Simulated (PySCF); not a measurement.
# Cl₄H₆N₂Zr: NMR shieldings

What do calculations give for the NMR shieldings of Cl₄H₆N₂Zr (`[NH3]->[Zr](<-[NH3])([Cl])([Cl])([Cl])[Cl]`)?

Computed with PySCF 2.14.0 and routines of our own; the level stands in each step. Atoms count from 0.

## 1. The system as given

13 atoms, charge 0, multiplicity 1; geometry from: GFN2-xTB.

## 2. Relaxing the molecule at PBE0-D3(BJ)/def2-SVP

What the job is given:

```
{"job": {"xc": "PBE0", "basis": "def2-SVP", "d3": "d3bj", "grid": 1, "maxiter": 30, "shake": 0.03, "kind": "geom"}, "charge": 0, "multiplicity": 1}
Zr     0.078000    -0.098070     0.012530
N     -0.015570    -0.018550     2.338130
H     -0.500730     0.858990     2.639000
H      1.052280    -0.051840     2.720830
H     -0.561240    -0.813630     2.668930
N     -0.003850     0.033410    -2.352040
H      0.519020     0.843150    -2.710720
H     -0.924680     0.066020    -2.671990
H      0.438440    -0.812150    -2.672290
Cl     2.309010    -0.034490     0.453000
Cl    -2.314750    -0.027690     0.436710
Cl     0.029830     2.289310    -0.356730
Cl    -0.075130    -2.286570    -0.483160
```

On the command line:

```bash
$ OMP_NUM_THREADS=1 python heavy_run.py task.json out
```

One launch serves the whole session: the jobs run in the order shown.

The program printed:

```text
step   0  E = -1999.94070339  max force = 0.068608
step   1  E = -1999.96462888  max force = 0.011960
step   2  E = -1999.96297272  max force = 0.021670
step   3  E = -1999.96669072  max force = 0.006624
step   4  E = -1999.96722894  max force = 0.002304
step   5  E = -1999.96727632  max force = 0.001636
step   6  E = -1999.96736515  max force = 0.000868
step   7  E = -1999.96739316  max force = 0.000960
step   8  E = -1999.96740991  max force = 0.000446
step   9  E = -1999.96737140  max force = 0.001359
step  10  E = -1999.96732196  max force = 0.001571
step  11  E = -1999.96731068  max force = 0.001067
step  12  E = -1999.96732226  max force = 0.000981
step  13  E = -1999.96733194  max force = 0.000975
step  14  E = -1999.96734030  max force = 0.000979
step  15  E = -1999.96734980  max force = 0.000965
step  16  E = -1999.96735798  max force = 0.000931
step  17  E = -1999.96736516  max force = 0.000889
step  18  E = -1999.96737129  max force = 0.000836
step  19  E = -1999.96737678  max force = 0.000780
step  20  E = -1999.96738148  max force = 0.000722
step  21  E = -1999.96738370  max force = 0.000694
step  22  E = -1999.96738472  max force = 0.000680
step  23  E = -1999.96738522  max force = 0.000672
step  24  E = -1999.96738547  max force = 0.000669
step  25  E = -1999.96738560  max force = 0.000667
step  26  E = -1999.96738574  max force = 0.000665
step  27  E = -1999.96738587  max force = 0.000663
step  28  E = -1999.96738601  max force = 0.000661
step  29  E = -1999.96738614  max force = 0.000659
step  30  E = -1999.96738629  max force = 0.000656
optimisation not converged
```

Wall time 9.8 min (1 thread of Arm Neoverse V2, shared host); peak memory 0.7 GiB.

Along the way: (the energy doesn't fall at every step)

| step | energy from step 0 (eV) | largest force component (eV/Å) |
| --- | --- | --- |
| 0 | 0.0000 | 3.5280 |
| 1 | -0.6510 | 0.6150 |
| 2 | -0.6060 | 1.1143 |
| 3 | -0.7072 | 0.3406 |
| 4 | -0.7218 | 0.1185 |
| 5 | -0.7231 | 0.0841 |
| 6 | -0.7255 | 0.0446 |
| 7 | -0.7263 | 0.0494 |
| 8 | -0.7267 | 0.0229 |
| 9 | -0.7257 | 0.0699 |
| 10 | -0.7243 | 0.0808 |
| 11 | -0.7240 | 0.0549 |
| 12 | -0.7243 | 0.0504 |
| 13 | -0.7246 | 0.0501 |
| 14 | -0.7248 | 0.0503 |
| 15 | -0.7251 | 0.0496 |
| 16 | -0.7253 | 0.0479 |
| 17 | -0.7255 | 0.0457 |
| 18 | -0.7257 | 0.0430 |
| 19 | -0.7258 | 0.0401 |
| 20 | -0.7259 | 0.0371 |
| 21 | -0.7260 | 0.0357 |
| 22 | -0.7260 | 0.0350 |
| 23 | -0.7260 | 0.0346 |
| 24 | -0.7261 | 0.0344 |
| 25 | -0.7261 | 0.0343 |
| 26 | -0.7261 | 0.0342 |
| 27 | -0.7261 | 0.0341 |
| 28 | -0.7261 | 0.0340 |
| 29 | -0.7261 | 0.0339 |
| 30 | -0.7261 | 0.0337 |

Close pairs (by a distance rule), those that changed most:

| bond | before (Å) | after (Å) | change (Å) |
| --- | --- | --- | --- |
| Zr0–Cl12 | 2.249 | 2.407 | +0.157 |
| Zr0–Cl9 | 2.275 | 2.409 | +0.134 |
| N1–H3 | 1.135 | 1.021 | -0.113 |
| N5–H7 | 0.975 | 1.022 | +0.047 |
| Zr0–N1 | 2.329 | 2.354 | +0.026 |
| N1–H2 | 1.047 | 1.022 | -0.025 |
| Zr0–Cl10 | 2.431 | 2.410 | -0.021 |
| Zr0–N5 | 2.370 | 2.352 | -0.017 |

The end geometry stands in the next job.

The optimisation stopped before it met its thresholds, so this geometry is not quite a stationary point, and what follows inherits that.

| at the end point | value |
| --- | --- |
| point group (found at 0.08 Å tolerance) | C1 |
| rotational constants (GHz, main isotopes) | 0.820, 0.819, 0.630 |
| dipole moment (D) | 0.35 |

## 3. NMR shieldings: PBE0/pcSseg-1 Zr:us-x2c-TZVPall-2c Cl:us-pcSseg-1, spin–orbit

What the job is given:

```
{"job": {"kind": "hnmr", "xc": "PBE0", "basis": {"default": "pcSseg-1", "Zr": "us-x2c-TZVPall-2c", "Cl": "us-pcSseg-1"}, "rel": "so"}, "charge": 0, "multiplicity": 1}
Zr     0.019224    -0.073644     0.000312
N     -0.020582    -0.027315     2.353992
H     -0.418463     0.858977     2.670519
H      0.922617    -0.103934     2.738487
H     -0.594493    -0.772974     2.751313
N      0.029079     0.068657    -2.347543
H      0.563256     0.878329    -2.666789
H     -0.931313     0.195420    -2.674529
H      0.393025    -0.774876    -2.792984
Cl     2.387803    -0.328571     0.358672
Cl    -2.360534     0.136480     0.315867
Cl     0.250512     2.318903    -0.239690
Cl    -0.209500    -2.427564    -0.445427
```

With the program's defaults for keys left out, this is: PBE0/pcSseg-1 Zr:us-x2c-TZVPall-2c Cl:us-pcSseg-1 GIAO NMR shielding, X2C with spin-orbit coupling, screened-nuclear two-electron part, Gaussian nuclei, gas phase.

The program printed:

```text
spin-free SCF
coarse grid: 58544 points
cycle   1  E = -5557.2603670024  dE =  9.108e-02  |g| = 7.203e-01  |ddm| = 2.808e+01
cycle   2  E = -5556.8032023958  dE =  4.572e-01  |g| = 1.669e+00  |ddm| = 1.793e+00
cycle   3  E = -5557.3764554996  dE = -5.733e-01  |g| = 2.656e-01  |ddm| = 1.343e+00
cycle   4  E = -5557.3910992753  dE = -1.464e-02  |g| = 8.908e-02  |ddm| = 3.734e-01
cycle   5  E = -5557.3928852415  dE = -1.786e-03  |g| = 2.671e-02  |ddm| = 8.651e-02
cycle   6  E = -5557.3930220048  dE = -1.368e-04  |g| = 3.007e-03  |ddm| = 1.918e-02
cycle   7  E = -5557.3930235816  dE = -1.577e-06  |g| = 6.902e-04  |ddm| = 2.813e-03
final grid: 115608 points
cycle   8  E = -5557.3922199397  dE = -5.614e-07  |g| = 1.097e-03  |ddm| = 2.332e-03
cycle   9  E = -5557.3922197129  dE =  2.268e-07  |g| = 1.298e-03  |ddm| = 1.568e-03
cycle  10  E = -5557.3922200065  dE = -2.936e-07  |g| = 4.227e-04  |ddm| = 1.460e-03
cycle  11  E = -5557.3922200476  dE = -4.107e-08  |g| = 1.558e-04  |ddm| = 5.964e-04
cycle  12  E = -5557.3922200537  dE = -6.090e-09  |g| = 2.743e-05  |ddm| = 1.529e-04
converged SCF energy = -5557.3922200537
two-component SCF
cycle   1  E = -5557.2306077658  dE = -5.557e+03  |FDS-SDF| = 1.742e+01
cycle   2  E = -5557.5830407132  dE = -3.524e-01  |FDS-SDF| = 1.503e-01
cycle   3  E = -5557.5832008814  dE = -1.602e-04  |FDS-SDF| = 4.138e-03
cycle   4  E = -5557.5832042045  dE = -3.323e-06  |FDS-SDF| = 2.154e-03
cycle   5  E = -5557.5832046867  dE = -4.823e-07  |FDS-SDF| = 8.586e-04
cycle   6  E = -5557.5832048995  dE = -2.128e-07  |FDS-SDF| = 4.733e-04
cycle   7  E = -5557.5832049879  dE = -8.839e-08  |FDS-SDF| = 7.784e-05
cycle   8  E = -5557.5832049935  dE = -5.595e-09  |FDS-SDF| = 2.020e-05
converged, E = -5557.5832049935

Field gradients (au) and densities at the nuclei (bohr^-3)
atom        Vxx        Vyy        Vzz        centre      nuclear mean
  0 Zr    -0.3478    -0.3582     0.7060      67655.647      67511.677
  1 N      0.2937     0.3373    -0.6311        185.656        185.656
  2 H     -0.1690    -0.2000     0.3690          0.358          0.358
  3 H     -0.1660    -0.2006     0.3666          0.358          0.358
  4 H     -0.1699    -0.2012     0.3711          0.359          0.359
  5 N      0.2976     0.3340    -0.6316        185.656        185.656
  6 H     -0.1677    -0.2006     0.3684          0.358          0.358
  7 H     -0.1686    -0.1995     0.3681          0.358          0.358
  8 H     -0.1683    -0.2017     0.3700          0.358          0.358
  9 Cl    -0.0106    -0.5467     0.5573       3266.528       3266.427
 10 Cl    -0.0161    -0.5590     0.5751       3266.523       3266.422
 11 Cl    -0.0487    -0.5331     0.5818       3266.517       3266.416
 12 Cl     0.0083     0.5670    -0.5753       3266.533       3266.432
without picture change
  0 Zr                           0.7199                    117508.519

Core orbital energies (eV)
atom   shell        mean    spread
  0 Zr 1s       -17875.063   0.000
  0 Zr 2s        -2496.354   0.000
  0 Zr 3s         -418.193   0.000
  0 Zr 4s          -59.226   0.000
  0 Zr 2p1/2     -2283.093   0.000
  0 Zr 2p3/2     -2197.398   0.007
  0 Zr 3p1/2      -338.469   0.000
  0 Zr 3p3/2      -324.620   0.013
  0 Zr 4p1/2       -37.131   0.000
  0 Zr 4p3/2       -35.335   0.013
  0 Zr 3d3/2      -184.153   0.011
  0 Zr 3d5/2      -181.686   0.014
  9 Cl 1s        -2776.313   0.000
  9 Cl 2s         -260.163   0.000
  9 Cl 3s          -22.208   0.000
  9 Cl 2p1/2      -197.823   0.000
  9 Cl 2p3/2      -196.149   0.039
 10 Cl 1s        -2776.316   0.000
 10 Cl 2s         -260.166   0.000
 10 Cl 3s          -22.213   0.000
 10 Cl 2p1/2      -197.826   0.000
 10 Cl 2p3/2      -196.152   0.040
 11 Cl 1s        -2776.297   0.000
 11 Cl 2s         -260.148   0.000
 11 Cl 3s          -22.193   0.000
 11 Cl 2p1/2      -197.807   0.000
 11 Cl 2p3/2      -196.134   0.040
 12 Cl 1s        -2776.322   0.000
 12 Cl 2s         -260.172   0.000
 12 Cl 3s          -22.214   0.000
 12 Cl 2p1/2      -197.832   0.000
 12 Cl 2p3/2      -196.158   0.040

vertical triplet (scalar unrestricted SCF): 4.329 eV

Shielding tensors (ppm)
atom      isotropic    diamagn.    paramagn.     s11        s22        s33       span
  0 Zr     1473.56     3544.53    -2070.97    1060.61    1675.72    1684.35     623.73
  1 N       222.95      321.31      -98.36     211.10     222.08     235.67      24.56
  2 H        29.10       29.63       -0.53      24.28      25.67      37.36      13.07
  3 H        28.57       29.79       -1.22      22.17      26.16      37.37      15.20
  4 H        29.27       29.28       -0.02      24.21      25.78      37.82      13.61
  5 N       222.61      321.37      -98.75     213.61     217.66     236.57      22.96
  6 H        28.78       29.84       -1.05      22.84      26.31      37.20      14.36
  7 H        29.30       29.45       -0.16      24.58      25.58      37.73      13.15
  8 H        28.81       29.46       -0.65      22.90      26.07      37.46      14.56
  9 Cl      511.28     1133.03     -621.75     206.99     402.75     924.10     717.11
 10 Cl      529.12     1133.14     -604.02     243.76     413.40     930.21     686.45
 11 Cl      535.86     1133.24     -597.38     265.91     412.14     929.53     663.62
 12 Cl      505.40     1132.95     -627.56     187.20     406.42     922.56     735.36
```

Wall time 8.3 min (1 thread of Arm Neoverse V2, shared host); peak memory 2 GiB.

From this job:

| quantity | value |
| --- | --- |
| energy from spin-orbit coupling | -0.1910 Eh |

## 4. NMR shieldings: PBE0/pcSseg-1 Zr:us-x2c-TZVPall-2c Cl:us-pcSseg-1, spin-free

The job, as its differences from that of step 3:

```diff
@@ -1,2 +1,2 @@
-{"job": {"kind": "hnmr", "xc": "PBE0", "basis": {"default": "pcSseg-1", "Zr": "us-x2c-TZVPall-2c", "Cl": "us-pcSseg-1"}, "rel": "so"}, "charge": 0, "multiplicity": 1}
+{"job": {"kind": "hnmr", "xc": "PBE0", "basis": {"default": "pcSseg-1", "Zr": "us-x2c-TZVPall-2c", "Cl": "us-pcSseg-1"}, "rel": "sf"}, "charge": 0, "multiplicity": 1}
 Zr     0.019224    -0.073644     0.000312
```

Level: PBE0/pcSseg-1 Zr:us-x2c-TZVPall-2c Cl:us-pcSseg-1 GIAO NMR shielding, spin-free X2C, Gaussian nuclei, gas phase.

The program printed:

```text
spin-free SCF
coarse grid: 58544 points
cycle   1  E = -5557.2603670024  dE =  9.108e-02  |g| = 7.203e-01  |ddm| = 2.808e+01
cycle   2  E = -5556.8032023958  dE =  4.572e-01  |g| = 1.669e+00  |ddm| = 1.793e+00
cycle   3  E = -5557.3764554996  dE = -5.733e-01  |g| = 2.656e-01  |ddm| = 1.343e+00
cycle   4  E = -5557.3910992753  dE = -1.464e-02  |g| = 8.908e-02  |ddm| = 3.734e-01
cycle   5  E = -5557.3928852415  dE = -1.786e-03  |g| = 2.671e-02  |ddm| = 8.651e-02
cycle   6  E = -5557.3930220048  dE = -1.368e-04  |g| = 3.007e-03  |ddm| = 1.918e-02
cycle   7  E = -5557.3930235816  dE = -1.577e-06  |g| = 6.902e-04  |ddm| = 2.813e-03
final grid: 115608 points
cycle   8  E = -5557.3922199397  dE = -5.614e-07  |g| = 1.097e-03  |ddm| = 2.332e-03
cycle   9  E = -5557.3922197129  dE =  2.268e-07  |g| = 1.298e-03  |ddm| = 1.568e-03
cycle  10  E = -5557.3922200065  dE = -2.936e-07  |g| = 4.227e-04  |ddm| = 1.460e-03
cycle  11  E = -5557.3922200476  dE = -4.107e-08  |g| = 1.558e-04  |ddm| = 5.964e-04
cycle  12  E = -5557.3922200537  dE = -6.090e-09  |g| = 2.743e-05  |ddm| = 1.529e-04
converged SCF energy = -5557.3922200537
check of the scalar solution
cycle   1  E = -5557.3922200537  dE = -5.557e+03  |FDS-SDF| = 1.434e+00
cycle   2  E = -5557.3923882978  dE = -1.682e-04  |FDS-SDF| = 8.720e-04
cycle   3  E = -5557.3923882980  dE = -1.073e-10  |FDS-SDF| = 4.029e-05
converged, E = -5557.3923882980

Field gradients (au) and densities at the nuclei (bohr^-3)
atom        Vxx        Vyy        Vzz        centre      nuclear mean
  0 Zr    -0.3474    -0.3577     0.7051      67639.834      67495.865
  1 N      0.2937     0.3373    -0.6311        185.656        185.656
  2 H     -0.1690    -0.2000     0.3690          0.358          0.358
  3 H     -0.1660    -0.2006     0.3666          0.358          0.358
  4 H     -0.1699    -0.2012     0.3712          0.359          0.359
  5 N      0.2976     0.3340    -0.6316        185.656        185.656
  6 H     -0.1677    -0.2006     0.3684          0.358          0.358
  7 H     -0.1687    -0.1995     0.3681          0.358          0.358
  8 H     -0.1683    -0.2017     0.3701          0.358          0.358
  9 Cl    -0.0103    -0.5465     0.5569       3266.543       3266.442
 10 Cl    -0.0158    -0.5589     0.5747       3266.539       3266.438
 11 Cl    -0.0484    -0.5330     0.5814       3266.532       3266.431
 12 Cl     0.0086     0.5666    -0.5752       3266.548       3266.447
without picture change
  0 Zr                           0.7196                    117510.352

Core orbital energies (eV)
atom   shell        mean    spread
  0 Zr 1s       -17875.511   0.000
  0 Zr 2s        -2496.440   0.000
  0 Zr 3s         -418.213   0.000
  0 Zr 4s          -59.232   0.000
  0 Zr 2p        -2225.338   0.010
  0 Zr 3p         -329.137   0.020
  0 Zr 4p          -35.921   0.018
  0 Zr 3d         -182.680   0.017
  9 Cl 1s        -2776.311   0.000
  9 Cl 2s         -260.162   0.000
  9 Cl 3s          -22.208   0.000
  9 Cl 2p         -196.706   0.068
 10 Cl 1s        -2776.315   0.000
 10 Cl 2s         -260.166   0.000
 10 Cl 3s          -22.213   0.000
 10 Cl 2p         -196.709   0.069
 11 Cl 1s        -2776.296   0.000
 11 Cl 2s         -260.147   0.000
 11 Cl 3s          -22.193   0.000
 11 Cl 2p         -196.691   0.068
 12 Cl 1s        -2776.321   0.000
 12 Cl 2s         -260.171   0.000
 12 Cl 3s          -22.214   0.000
 12 Cl 2p         -196.715   0.069

Shielding tensors (ppm)
atom      isotropic    diamagn.    paramagn.     s11        s22        s33       span
  0 Zr     1098.71     3761.93    -2663.22     683.34    1302.19    1310.61     627.27
  1 N       223.09      321.11      -98.03     212.68     224.40     232.19      19.51
  2 H        29.02       29.63       -0.61      24.20      25.57      37.29      13.09
  3 H        28.51       29.78       -1.27      22.05      26.09      37.39      15.34
  4 H        29.18       29.28       -0.10      24.13      25.67      37.75      13.61
  5 N       222.74      321.18      -98.43     213.75     221.02     233.47      19.72
  6 H        28.72       29.83       -1.11      22.76      26.23      37.16      14.40
  7 H        29.20       29.46       -0.26      24.42      25.48      37.71      13.29
  8 H        28.74       29.45       -0.71      22.82      25.99      37.42      14.59
  9 Cl      476.42     1151.91     -675.49     169.30     365.64     894.33     725.03
 10 Cl      494.38     1152.01     -657.64     206.15     376.35     900.64     694.49
 11 Cl      501.18     1152.12     -650.94     228.73     374.75     900.08     671.35
 12 Cl      470.40     1151.83     -681.43     149.00     369.49     892.71     743.70
```

Wall time 2.1 min (1 thread of Arm Neoverse V2, shared host); peak memory 1.5 GiB.

## 5. Shieldings side by side

| run | Zr0 | Cl12 | Cl9 | Cl10 | Cl11 | N1 | N5 | time |
| --- | --- | --- | --- | --- | --- | --- | --- | --- |
| step 3, PBE0/pcSseg-1 Zr:us-x2c-TZVPall-2c Cl:us-pcSseg-1, spin–orbit | 1473.6 | 505.4 | 511.3 | 529.1 | 535.9 | 222.9 | 222.6 | 8.3 min |
| step 4, PBE0/pcSseg-1 Zr:us-x2c-TZVPall-2c Cl:us-pcSseg-1, spin-free | 1098.7 | 470.4 | 476.4 | 494.4 | 501.2 | 223.1 | 222.7 | 2.1 min |

## 6. Outcome

| quantity | value |
| --- | --- |
| point group | C1 |
| rotational constants (main isotopes) | 0.82, 0.82, 0.63 GHz |
| energy from spin-orbit coupling (step 3, PBE0/pcSseg-1 Zr:us-x2c-TZVPall-2c Cl:us-pcSseg-1, spin–orbit) | -0.1910 Eh |
| shieldings (step 3, PBE0/pcSseg-1 Zr:us-x2c-TZVPall-2c Cl:us-pcSseg-1, spin–orbit) | Zr0 1473.6, N1 222.9, N5 222.6, Cl9 511.3, Cl10 529.1, Cl11 535.9, Cl12 505.4 ppm |
| shieldings (step 4, PBE0/pcSseg-1 Zr:us-x2c-TZVPall-2c Cl:us-pcSseg-1, spin-free) | Zr0 1098.7, N1 223.1, N5 222.7, Cl9 476.4, Cl10 494.4, Cl11 501.2, Cl12 470.4 ppm |

**Reading.** The start was shaken at random, so part of the energy gained undoes that. Relaxing lowered the energy by 0.726 eV in 30 steps; the close pair that moved most is Zr0–Cl12, from 2.249 to 2.407 Å. A contracted two-component basis is stiff near heavy nuclei, so the absolute shieldings of the heavy atoms from it are rough. Zr0 moves most between the runs, by 375 ppm; the labels say what changes from run to run.
